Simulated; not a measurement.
# AlP: the cost of one run

Method: DFT PBE, scalar-relativistic, plane waves, PAW.

### Step 1. The starting structure

Symmetry: Pbam, No. 55, orthorhombic system. Conventional cell: a = 6.462 Å, b = 13.514 Å, c = 3.904 Å, α = 90.00°, β = 90.00°, γ = 90.00°. Around Al (site symmetry m) lie 4 P at 2.37 to 2.39 Å. Around Al (site symmetry m) lie 4 P at 2.38 to 2.40 Å. P (site symmetry m) has 4 Al at 2.38 to 2.39 Å as nearest neighbours. Around P (site symmetry m) lie 4 Al at 2.37 to 2.40 Å.

Structure file:

```cif
data_structure
_symmetry_space_group_name_H-M 'P 1'
_symmetry_Int_Tables_number 1
_cell_length_a 6.4615
_cell_length_b 13.5137
_cell_length_c 3.9040
_cell_angle_alpha 90.000
_cell_angle_beta 90.000
_cell_angle_gamma 90.000
_cell_volume 340.90
loop_
_atom_site_label
_atom_site_type_symbol
_atom_site_fract_x
_atom_site_fract_y
_atom_site_fract_z
_atom_site_occupancy
Al1 Al 0.82843 0.66695 0.00000 1
Al2 Al 0.32843 0.83305 0.00000 1
Al3 Al 0.83083 0.91109 0.50000 1
Al4 Al 0.33083 0.58891 0.50000 1
Al5 Al 0.17157 0.33305 0.00000 1
Al6 Al 0.67157 0.16695 0.00000 1
Al7 Al 0.16917 0.08891 0.50000 1
Al8 Al 0.66917 0.41109 0.50000 1
P1 P 0.69882 0.83258 0.00000 1
P2 P 0.19882 0.66742 0.00000 1
P3 P 0.70267 0.58744 0.50000 1
P4 P 0.20267 0.91256 0.50000 1
P5 P 0.30118 0.16742 0.00000 1
P6 P 0.80118 0.33258 0.00000 1
P7 P 0.29733 0.41256 0.50000 1
P8 P 0.79733 0.08744 0.50000 1
```

It is the end of an earlier relaxation with the same method, from a generated guess; it needn't be the stable form of this composition. At a tolerance of 0.02 Å it has space group Pbam (No. 55); it has 21.31 Å³/atom, an uncorrected energy of -0.60 eV/atom over the elements.

### Step 2. Bands, states and charges

input.yaml

```yaml
crystal:
  lattice:
    - [6.4615079, 0.0, 0.0]
    - [0.0, 13.5137138, 0.0]
    - [0.0, 0.0, 3.9040359]
  atoms:
    - { symbol: Al, position: [0.828432, 0.666949, 0.0] }
    - { symbol: Al, position: [0.328432, 0.833051, 0.0] }
    - { symbol: Al, position: [0.830826, 0.91109, 0.5] }
    - { symbol: Al, position: [0.330826, 0.58891, 0.5] }
    - { symbol: Al, position: [0.171568, 0.333051, 0.0] }
    - { symbol: Al, position: [0.671568, 0.166949, 0.0] }
    - { symbol: Al, position: [0.169174, 0.08891, 0.5] }
    - { symbol: Al, position: [0.669174, 0.41109, 0.5] }
    - { symbol: P, position: [0.69882, 0.832576, 0.0] }
    - { symbol: P, position: [0.19882, 0.667424, 0.0] }
    - { symbol: P, position: [0.702668, 0.587439, 0.5] }
    - { symbol: P, position: [0.202668, 0.912561, 0.5] }
    - { symbol: P, position: [0.30118, 0.167424, 0.0] }
    - { symbol: P, position: [0.80118, 0.332576, 0.0] }
    - { symbol: P, position: [0.297332, 0.412561, 0.5] }
    - { symbol: P, position: [0.797332, 0.087439, 0.5] }
basis:
  ecutwfc: 420
kpoints:
  mp_grid: { grid: [4, 2, 8] }
  band_path:
    path:
      - [[0.0, 0.0, 0.0], [0.5, 0.0, 0.0], [0.5, 0.5, 0.0], [0.0, 0.5, 0.0], [0.0, 0.0, 0.0], [0.0, 0.0, 0.5], [0.5, 0.0, 0.5], [0.5, 0.5, 0.5], [0.0, 0.5, 0.5], [0.0, 0.0, 0.5]]
      - [[0.5, 0.0, 0.0], [0.5, 0.0, 0.5]]
      - [[0.0, 0.5, 0.0], [0.0, 0.5, 0.5]]
      - [[0.5, 0.5, 0.0], [0.5, 0.5, 0.5]]
    npoints: 10
hamiltonian:
  xc: pbe
scf:
  occupations: { method: gaussian, width: 0.02 }
  n_extra_bands: 40
output:
  forces: true
  stress: true
  eigenvalues: true
  populations: true
  dos: { projected: true, de: 0.02, nscf_kmesh: { grid: [6, 3, 12] } }
  bader: false
```

Launch:

```console
dft run input.yaml --threads 4 --pin off --max-ram 8192MiB --backend cpu --events-out ev --progress --plain --runs-dir out
```

Q: Estimate wall time and peak memory on 4 threads of Arm Neoverse V1, shared host.

About 69 s, with a peak of 1.9 GiB.
